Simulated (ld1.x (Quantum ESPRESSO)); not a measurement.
# Pseudopotential generation for Ga: TM, PBE

Task: generate the file, and judge it by its errors in other configurations, its logarithmic derivatives, its ghosts and its cutoff.

Method: ld1.x (Quantum ESPRESSO) 7.5, PBE, scalar-relativistic.

## Step 1: Starting point

Typed settings, in words:

```
element                 : gallium (Ga, Z = 31)
type                    : norm-conserving Troullier–Martins (Kleinman–Bylander form)
frozen core             : [Ar] 3d10
valence charge          : 3
reference configuration : 4s2 4p1
partial waves           : 4s (bound): rc 1.85 bohr; 4p (bound): rc 1.90 bohr; 4d channel at 0.2 Ry: rc 1.65 bohr
local potential         : all-electron potential smoothed inside 1.60 bohr (lloc = -1)
core correction         : not asked for
```

The outer shells as boxes (Hund's rule for the drawing; the calculation is spin-unpolarised):

```
[Ar] core
3d [↑↓][↑↓][↑↓][↑↓][↑↓]
4s [↑↓]
4p [↑ ][  ][  ]
```

## Step 2: The generation run

The input, Ga.in:

```
 &input
   title='Ga', zed=31., rel=1, dft='PBE', iswitch=3,
   config='[Ar] 3d10 4s2 4p1 4d-2',
   nld=3, rlderiv=2.05, eminld=-3.0, emaxld=5.0, deld=0.02
 /
 &inputp
   pseudotype=2, tm=.true., lloc=-1, rcloc=1.60,
   nlcc=.false.,
   file_pseudopw='Ga.UPF', file_wfcaegen='ae.wfc', file_wfcncgen='nc.wfc', file_beta='beta', file_chi='chi'
 /
3
4S  1  0   2.00   0.00  1.85  1.85  0.0
4P  2  1   1.00   0.00  1.90  1.90  0.0
4D  3  2  -2.00   0.20  1.65  1.65  0.0
 &test
   configts(1)='4s2 4p1'
 /
```

Started as:

```sh
$ ld1.x < Ga.in > Ga.out
```

What the program wrote to Ga.out (without the banner and most projector matrices):

```text
     Program LD1 v.7.5
     --------------------------- All-electron run ----------------------------

     Ga
     scalar relativistic calculation

     atomic number is 31.00
     dft =PBE   lsd =0 sic =0 latt =0  beta=0.20 tr2=1.0E-14
     Exchange-correlation= PBE
                           (   1   4   3   4   0   0   0)
     mesh =1205 r(mesh) = 101.09016 a.u. xmin = -7.00 dx = 0.01250
     1 Ry =  13.60569312 eV, c = 137.03599908

     n l     nl                  e(Ry)          e(Ha)          e(eV)
     1 0     1S 1( 2.00)      -751.8885      -375.9443    -10229.9645
     2 0     2S 1( 2.00)       -92.7792       -46.3896     -1262.3250
     2 1     2P 1( 6.00)       -80.7630       -40.3815     -1098.8366
     3 0     3S 1( 2.00)       -10.8870        -5.4435      -148.1258
     3 1     3P 1( 6.00)        -7.2660        -3.6330       -98.8592
     3 2     3D 1(10.00)        -1.4078        -0.7039       -19.1544
     4 0     4S 1( 2.00)        -0.6577        -0.3288        -8.9483
     4 1     4P 1( 1.00)        -0.1896        -0.0948        -2.5791

     final scf error:  1.8E-15 reached in  28 iterations

     Etot =   -3887.879138 Ry,   -1943.939569 Ha,  -52897.290452 eV

     Ekin =    3953.977613 Ry,    1976.988806 Ha,   53796.606017 eV
     Encl =   -9369.232565 Ry,   -4684.616282 Ha, -127474.903073 eV
     Eh   =    1678.315257 Ry,     839.157629 Ha,   22834.642352 eV
     Exc  =    -150.939443 Ry,     -75.469722 Ha,   -2053.635748 eV

     normalization and overlap integrals

     s(1S/1S) =  1.000000  <r> =   0.0486  <r2> =    0.0032  r(max) =   0.0319
     s(2S/2S) =  1.000000  <r> =   0.2178  <r2> =    0.0560  r(max) =   0.1833
     s(2P/2P) =  1.000000  <r> =   0.1907  <r2> =    0.0446  r(max) =   0.1464
     s(3S/3S) =  1.000000  <r> =   0.6518  <r2> =    0.4906  r(max) =   0.5647
     s(3P/3P) =  1.000000  <r> =   0.6791  <r2> =    0.5442  r(max) =   0.5647
     s(3D/3D) =  1.000000  <r> =   0.8106  <r2> =    0.8629  r(max) =   0.5305
     s(4S/4S) =  1.000000  <r> =   2.3423  <r2> =    6.3902  r(max) =   1.8984
     s(4P/4P) =  1.000000  <r> =   3.4262  <r2> =   14.2371  r(max) =   2.5307

     ------------------------ End of All-electron run ------------------------

     --------------------- Generating NC pseudopotential ---------------------

      Generating local potential from pseudized AE potential:
      Matching radius rcloc =   1.6000

      Local pseudo, rcloc= 1.594 Estimated cut-off energy=     9.67 Ry

      Wfc   4S  rcut= 1.852  Using Troullier-Martins method

      Wfc   4P  rcut= 1.898  Using Troullier-Martins method

      Wfc   4D  rcut= 1.634  Using Troullier-Martins method

     ------------------- End of pseudopotential generation -------------------

     [... the all-electron block is printed once more ...]


     Computing logarithmic derivative in   2.05913
     Computing logarithmic derivative in   2.05913
     Computing the partial wave expansion
     R is outside the sphere for l=    0 j= 0.00
     R is outside the sphere for l=    1 j= 0.00
     R is outside the sphere for l=    2 j= 0.00

     ---------------------- Testing the pseudopotential ----------------------

     Ga
     scalar relativistic calculation

     atomic number is 31.00   valence charge is  3.00
     dft =PBE   lsd =0 sic =0 latt =0  beta=0.20 tr2=1.0E-14
     mesh =1205 r(mesh) = 101.09016 xmin = -7.00 dx = 0.01250

     n l     nl             e AE (Ry)        e PS (Ry)    De AE-PS (Ry)
     1 0     4S   1( 2.00)       -0.65769       -0.65769        0.00000
     2 1     4P   1( 1.00)       -0.18956       -0.18956       -0.00000

     eps = 2.0E-15  iter =  6

     Etot =   -3887.879138 Ry,   -1943.939569 Ha,  -52897.290452 eV
     Etotps =    -4.190723 Ry,      -2.095361 Ha,     -57.017690 eV

     Ekin =       1.452406 Ry,       0.726203 Ha,      19.760984 eV
     Encl =      -8.639912 Ry,      -4.319956 Ha,    -117.551992 eV
     Ehrt =       3.051264 Ry,       1.525632 Ha,      41.514560 eV
     Ecxc =      -1.268299 Ry,      -0.634149 Ha,     -17.256086 eV
     Epseu=       1.213819 Ry,       0.606909 Ha,      16.514844 eV

     ---------------------- End of pseudopotential test ----------------------
```

It took 1.6 s on 1 thread of Neoverse-V2, shared host. This counts the later configuration tests of the new file too.

Partial waves on a coarse radial grid (AE all-electron, PS pseudo):

```csv
r (bohr),4s AE,4s PS,4p AE,4p PS
0.095,0.1174,0.0168,0.1187,0.0018
0.190,0.1531,0.0344,0.0621,0.0072
0.285,-0.0632,0.0538,-0.0720,0.0161
0.380,-0.2463,0.0758,-0.1696,0.0286
0.475,-0.3142,0.1016,-0.2060,0.0446
0.570,-0.2820,0.1321,-0.1919,0.0641
0.665,-0.1876,0.1683,-0.1455,0.0870
0.760,-0.0634,0.2111,-0.0815,0.1131
0.855,0.0686,0.2609,-0.0104,0.1424
0.950,0.1954,0.3171,0.0616,0.1746
1.045,0.3099,0.3783,0.1308,0.2093
1.140,0.4092,0.4420,0.1951,0.2460
1.235,0.4923,0.5047,0.2536,0.2839
1.330,0.5598,0.5626,0.3060,0.3222
1.425,0.6128,0.6126,0.3523,0.3598
1.520,0.6528,0.6522,0.3928,0.3956
1.615,0.6813,0.6811,0.4278,0.4286
1.710,0.6999,0.6999,0.4577,0.4578
1.805,0.7100,0.7100,0.4830,0.4830
1.900,0.7129,0.7129,0.5040,0.5040
1.995,0.7097,0.7097,0.5210,0.5210
2.090,0.7014,0.7014,0.5345,0.5345
2.185,0.6890,0.6890,0.5449,0.5449
2.280,0.6732,0.6732,0.5523,0.5523
2.375,0.6547,0.6547,0.5572,0.5572
2.470,0.6342,0.6342,0.5597,0.5597
```

## Step 3: Transferability test

The input, Ga.test.in:

```
 &input
   title='Ga', zed=31., rel=1, dft='PBE', iswitch=2,
   config='[Ar] 3d10 4s2 4p1 4d-2'
 /
 &test
   file_pseudo='Ga.UPF', nconf=8,
   configts(1)='4s2 4p1',
   configts(2)='4s2 4p0',
   configts(3)='4s1 4p0',
   configts(4)='4s2 4p0.5',
   configts(5)='4s1 4p2',
   configts(6)='4s1 4p1',
   configts(7)='4s2 4p1.3',
   configts(8)='4s0 4p3'
 /
```

Started as:

```sh
$ ld1.x < Ga.test.in > Ga.test.out
```

Ga.test.out, the pseudopotential blocks:

```text
     ---------------------- Testing the pseudopotential ----------------------

     Ga
     scalar relativistic calculation

     atomic number is 31.00   valence charge is  3.00
     dft =PBE   lsd =0 sic =0 latt =0  beta=0.20 tr2=1.0E-14
     mesh =1205 r(mesh) = 101.09016 xmin = -7.00 dx = 0.01250

     n l     nl             e AE (Ry)        e PS (Ry)    De AE-PS (Ry)
     1 0     4S   1( 2.00)       -0.65769       -0.65769        0.00000
     2 1     4P   1( 1.00)       -0.18956       -0.18956       -0.00000

     eps = 1.9E-15  iter =  4

     Etot =   -3887.879138 Ry,   -1943.939569 Ha,  -52897.290452 eV
     Etotps =    -4.190723 Ry,      -2.095361 Ha,     -57.017687 eV

     Ekin =       1.452406 Ry,       0.726203 Ha,      19.760987 eV
     Encl =      -8.639912 Ry,      -4.319956 Ha,    -117.551993 eV
     Ehrt =       3.051264 Ry,       1.525632 Ha,      41.514560 eV
     Ecxc =      -1.268299 Ry,      -0.634149 Ha,     -17.256086 eV
     Epseu=       1.213819 Ry,       0.606909 Ha,      16.514845 eV

     ---------------------- End of pseudopotential test ----------------------

     ---------------------- Testing the pseudopotential ----------------------

     Ga
     [...]
     n l     nl             e AE (Ry)        e PS (Ry)    De AE-PS (Ry)
     1 0     4S   1( 2.00)       -1.20034       -1.20018       -0.00016
     2 1     4P   1( 0.00)       -0.66647       -0.66396       -0.00251

     eps = 9.1E-15  iter = 24

     Etot =   -3887.461073 Ry,   -1943.730537 Ha,  -52891.602393 eV
     Etotps =    -3.773496 Ry,      -1.886748 Ha,     -51.341033 eV
     dEtot_ae =       0.418065 Ry
     dEtot_ps =       0.417226 Ry,   Delta E=       0.000838 Ry

     [...]
     ---------------------- End of pseudopotential test ----------------------

     ---------------------- Testing the pseudopotential ----------------------

     Ga
     [...]
     n l     nl             e AE (Ry)        e PS (Ry)    De AE-PS (Ry)
     1 0     4S   1( 1.00)       -1.91606       -1.90121       -0.01485  !
     2 1     4P   1( 0.00)       -1.30377       -1.28875       -0.01502  !

     eps = 6.2E-15  iter = 35

     Etot =   -3885.908206 Ry,   -1942.954103 Ha,  -52870.474558 eV
     Etotps =    -2.225058 Ry,      -1.112529 Ha,     -30.273450 eV
     dEtot_ae =       1.970932 Ry
     dEtot_ps =       1.965665 Ry,   Delta E=       0.005267 Ry

     [...]
     ---------------------- End of pseudopotential test ----------------------

     ---------------------- Testing the pseudopotential ----------------------

     Ga
     [...]
     n l     nl             e AE (Ry)        e PS (Ry)    De AE-PS (Ry)
     1 0     4S   1( 2.00)       -0.91338       -0.91357        0.00019
     2 1     4P   1( 0.50)       -0.41320       -0.41248       -0.00072

     eps = 5.4E-15  iter = 14

     Etot =   -3887.729917 Ry,   -1943.864958 Ha,  -52895.260192 eV
     Etotps =    -4.041642 Ry,      -2.020821 Ha,     -54.989339 eV
     dEtot_ae =       0.149221 Ry
     dEtot_ps =       0.149081 Ry,   Delta E=       0.000141 Ry

     [...]
     ---------------------- End of pseudopotential test ----------------------

     ---------------------- Testing the pseudopotential ----------------------

     Ga
     [...]
     n l     nl             e AE (Ry)        e PS (Ry)    De AE-PS (Ry)
     1 0     4S   1( 1.00)       -0.73819       -0.73611       -0.00208
     2 1     4P   1( 2.00)       -0.24611       -0.24691        0.00080

     eps = 5.6E-15  iter = 26

     Etot =   -3887.398627 Ry,   -1943.699314 Ha,  -52890.752772 eV
     Etotps =    -3.711451 Ry,      -1.855726 Ha,     -50.496865 eV
     dEtot_ae =       0.480511 Ry
     dEtot_ps =       0.479272 Ry,   Delta E=       0.001239 Ry

     [...]
     ---------------------- End of pseudopotential test ----------------------

     ---------------------- Testing the pseudopotential ----------------------

     Ga
     [...]
     n l     nl             e AE (Ry)        e PS (Ry)    De AE-PS (Ry)
     1 0     4S   1( 1.00)       -1.28054       -1.27796       -0.00258
     2 1     4P   1( 1.00)       -0.73071       -0.73063       -0.00008

     eps = 2.1E-15  iter = 15

     Etot =   -3886.919219 Ry,   -1943.459609 Ha,  -52884.230082 eV
     Etotps =    -3.231402 Ry,      -1.615701 Ha,     -43.965468 eV
     dEtot_ae =       0.959920 Ry
     dEtot_ps =       0.959320 Ry,   Delta E=       0.000599 Ry

     [...]
     ---------------------- End of pseudopotential test ----------------------

     ---------------------- Testing the pseudopotential ----------------------

     Ga
     [...]
     n l     nl             e AE (Ry)        e PS (Ry)    De AE-PS (Ry)
     1 0     4S   1( 2.00)       -0.52577       -0.52564       -0.00012
     2 1     4P   1( 1.30)       -0.07511       -0.07531        0.00020

     eps = 1.8E-15  iter = 18

     Etot =   -3887.918382 Ry,   -1943.959191 Ha,  -52897.824395 eV
     Etotps =    -4.230004 Ry,      -2.115002 Ha,     -57.552139 eV
     dEtot_ae =      -0.039244 Ry
     dEtot_ps =      -0.039281 Ry,   Delta E=       0.000037 Ry

     [...]
     ---------------------- End of pseudopotential test ----------------------

     ---------------------- Testing the pseudopotential ----------------------

     Ga
     [...]
     n l     nl             e AE (Ry)        e PS (Ry)    De AE-PS (Ry)
     1 0     4S   1( 0.00)       -0.80735       -0.80025       -0.00711  !
     2 1     4P   1( 3.00)       -0.29537       -0.29571        0.00034

     eps = 9.7E-15  iter = 11

     Etot =   -3886.896388 Ry,   -1943.448194 Ha,  -52883.919461 eV
     Etotps =    -3.214178 Ry,      -1.607089 Ha,     -43.731114 eV
     dEtot_ae =       0.982750 Ry
     dEtot_ps =       0.976545 Ry,   Delta E=       0.006205 Ry

     [...]
     ---------------------- End of pseudopotential test ----------------------
```

The tests as a table, with energies relative to 4s2 4p1. The frozen-core shift comes from a second all-electron run, not shown, with the core orbitals held at their reference shape; it is that run's ΔE less the relaxed one.

```tsv
valence configuration	charge	ΔE all-electron (eV)	error AE − PS (meV)	frozen-core shift (meV)
4s2 4p0	+1	5.688	+11	+13
4s1 4p0	+2	26.816	+72	+204
4s2 4p0.5	+0.5	2.030	+1.9	+1.9
4s1 4p2	0	6.538	+17	+19
4s1 4p1	+1	13.060	+8.1	+56
4s2 4p1.3	-0.3	-0.534	+0.5	+0.1
4s0 4p3	0	13.371	+84	+74
```

## Step 4: Does it scatter like the atom?

Taken from the files of the generation run. The phase is arctan(r·u′/u) with u = r·R, unwrapped, with energies in Ry. A pole is an energy at which the radial function vanishes at the test radius. The pseudo phase is shifted by a multiple of π to meet the all-electron one at the reference energy. Levels narrower than the energy grid can be missing from the poles. The last column is the largest difference on the grid between −1 and +1 Ry.

```tsv
channel	radius (bohr)	reference (Ry)	poles AE	poles PS	window around the reference with phases within 0.05 rad (Ry)	largest difference near zero (rad)
s	2.06	-0.66	2.38	1.47, 3.46	below 1.1	0.032
p	2.06	-0.19	3.85	3.11	below 2.7	0.022
d	2.06	0.20	-1.27	-2.24, 4.08	-0.9 to 1.1	0.045
```

Phases (rad) along the scan:

```csv
E (Ry),d AE,d PS,p AE,p PS
-3.00,1.288,1.142,1.254,1.250
-2.52,1.251,-0.834,1.219,1.215
-2.04,1.172,-1.667,1.171,1.167
-1.56,0.432,-1.762,1.102,1.098
-1.08,-1.715,-1.814,0.993,0.990
-0.60,-1.840,-1.861,0.803,0.802
-0.12,-1.914,-1.917,0.431,0.430
0.36,-1.993,-1.994,-0.224,-0.233
0.84,-2.101,-2.120,-0.822,-0.844
1.32,-2.276,-2.377,-1.140,-1.168
1.80,-2.601,-3.021,-1.306,-1.340
2.28,-3.187,-3.935,-1.406,-1.446
2.76,-3.816,-4.368,-1.473,-1.523
3.24,-4.185,-4.555,-1.522,-1.588
3.72,-4.379,-4.658,-1.561,-1.652
4.20,-4.493,-4.729,-1.595,-1.731
4.68,-4.568,-4.785,-1.625,-1.860
```

## Step 5: Cutoff and ghost test in a Bessel basis

This step uses the generator's waves and projectors in a separate script. Basis: spherical Bessel functions vanishing at 20 bohr, q² up to the cutoff; potential fixed at the reference.

All-electron valence levels (Ry): 4s -0.6577, 4p -0.1896. The lowest levels of each channel (Ry) by cutoff; the last column sums, over occupied levels, occupation times the distance from the level at 400 Ry. A positive value is a state of the box, at any cutoff.

```csv
cutoff (Ry),s #1,p #1,d #1,f #1,Σ f·Δε (mRy)
8,-0.6365,-0.1875,0.0466,0.1018,45.0
12,-0.6527,-0.1888,0.0464,0.1018,11.4
15,-0.6548,-0.1894,0.0464,0.1018,6.5
18,-0.6552,-0.1896,0.0463,0.1018,5.5
25,-0.6558,-0.1896,0.0463,0.1018,4.3
35,-0.6575,-0.1897,0.0463,0.1018,0.8
45,-0.6578,-0.1897,0.0463,0.1018,0.3
400,-0.6579,-0.1897,-2.4338,0.1018,0.0
```

The sum stays within 10 mRy from 15 Ry and within 1 mRy from 35 Ry. The sum leaves out empty levels, which can need more. Ghost test: ghost state, bound below the all-electron valence or empty levels of the same l: d at -33.1 eV.

## Step 6: Outcome

| quantity | value |
| --- | --- |
| cutoffs for 10 and 1 mRy, occupied levels | 15 Ry and 35 Ry |
| bound ghosts | d at -33.11 eV |
| largest test error (AE − PS) | +84 meV, for 4s0 4p3 |
| largest phase difference near zero energy, channels read | 0.045 rad |

In words: A bound ghost (d) makes it unfit for use: electrons can fall into a state that the atom doesn't have. The worst unpolarised test, 4s0 4p3, is off by 84 meV on 13.4 eV; by total energies transferability rates as fair. By its cutoff, 15 Ry for the looser tolerance, it is soft on the atom at that tolerance. The slowest level is 4s: taken alone it needs 35 Ry to come within 1 mRy, against 12 Ry for 4p. These are tests on the free atom; a crystal test is still owed.
